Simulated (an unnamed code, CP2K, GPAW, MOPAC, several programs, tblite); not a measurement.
# What cheap methods get right for CsH

CsH is computed with 10 methods, from the cheapest up to r2SCAN.

Computed with MOPAC, tblite, CP2K, GPAW, the unnamed code (versions at each run) (no spin polarisation, static lattice; gaps from single points on the cell relaxed beforehand with r²SCAN, unless a step's input says otherwise).

4 further runs of the same task are left out: 1 that didn't finish, 3 set aside as unsound or not needed.

## (1) The system as given

Symmetry: Pm-3m, No. 221, cubic system. The conventional cell has a = 3.813 Å, b = 3.813 Å, c = 3.813 Å, α = 90.00°, β = 90.00°, γ = 90.00°. Cs (site symmetry m-3m) is surrounded by 8 H at 3.30 Å. Around H (site symmetry m-3m) lie 8 Cs at 3.30 Å.

As a file:

```cif
data_structure
_symmetry_space_group_name_H-M 'Pm-3m'
_symmetry_Int_Tables_number 221
_cell_length_a 3.8131
_cell_length_b 3.8131
_cell_length_c 3.8131
_cell_angle_alpha 90.000
_cell_angle_beta 90.000
_cell_angle_gamma 90.000
_cell_volume 55.44
loop_
_atom_site_label
_atom_site_type_symbol
_atom_site_symmetry_multiplicity
_atom_site_Wyckoff_symbol
_atom_site_fract_x
_atom_site_fract_y
_atom_site_fract_z
_atom_site_occupancy
Cs1 Cs 1 a 0.00000 0.00000 0.00000 1
H1 H 1 b 0.50000 0.50000 0.50000 1
```

The structure type (database structure) is imposed and need not be the compound's stable one.

**Question.** The methods are PM6, PM7, GFN1-xTB (tblite), GFN2-xTB (tblite), PBE/DZVP, PBE/single-zeta, PBE/SZV, coarse PBE, PBE, r2SCAN. What gap does r2SCAN give on this cell, and which other methods (full PBE left aside) come nearest to r2SCAN and farthest in gap, volume and bulk modulus?

| quantity | value |
| --- | --- |
| r2SCAN | gap 3.18 eV, 27.72 Å³/atom, B₀ 14 GPa |
| gap: nearest and farthest of the other methods | GFN2-xTB (tblite) (+0.10 eV), PM7 (+3.67 eV) |
| volume: nearest and farthest of the other methods | PM7 (-1.5 %), PBE/DZVP (-10.9 %) |
| bulk modulus: nearest and farthest of the other methods | coarse PBE (-15 %), PM7 (+276 %) |

What this shows: Among the 7 methods compared for the gap (full PBE left aside), GFN2-xTB (tblite) is nearest to r2SCAN and PM7 farthest. Among the 3 methods compared for the volume (full PBE left aside), PM7 is nearest to r2SCAN and PBE/DZVP farthest. For the bulk modulus, of the 3 methods compared (full PBE left aside), coarse PBE comes nearest to r2SCAN and PM7 is farthest. A minimal basis or a coarse cutoff and mesh shifts results by its own error, so closeness to r2SCAN can be chance. Cluster runs see only the k-points that fold onto the zone centre, so their gaps can miss the band edges. GFN1-xTB (tblite) ended in an unphysical state and is left out of the comparison. No volume is given for PM6, GFN2-xTB (tblite), PBE/single-zeta, PBE/SZV, which can hide a larger miss. Overlaps count as a gap of zero in the misses; they are PBE/SZV -0.09 eV. CPU times: 0.5 s (coarse PBE); r2SCAN itself, 2.5 s. PBE/SZV disagrees with r2SCAN even on whether there is a gap. r2SCAN is a yardstick, not the truth: it usually gives gaps below the measured ones. Spin-orbit coupling is left out throughout.

Hardware for the timed runs behind this: 1 to 2 threads of Arm Neoverse V2. The hosts were shared with other jobs. The unnamed code was a development build.
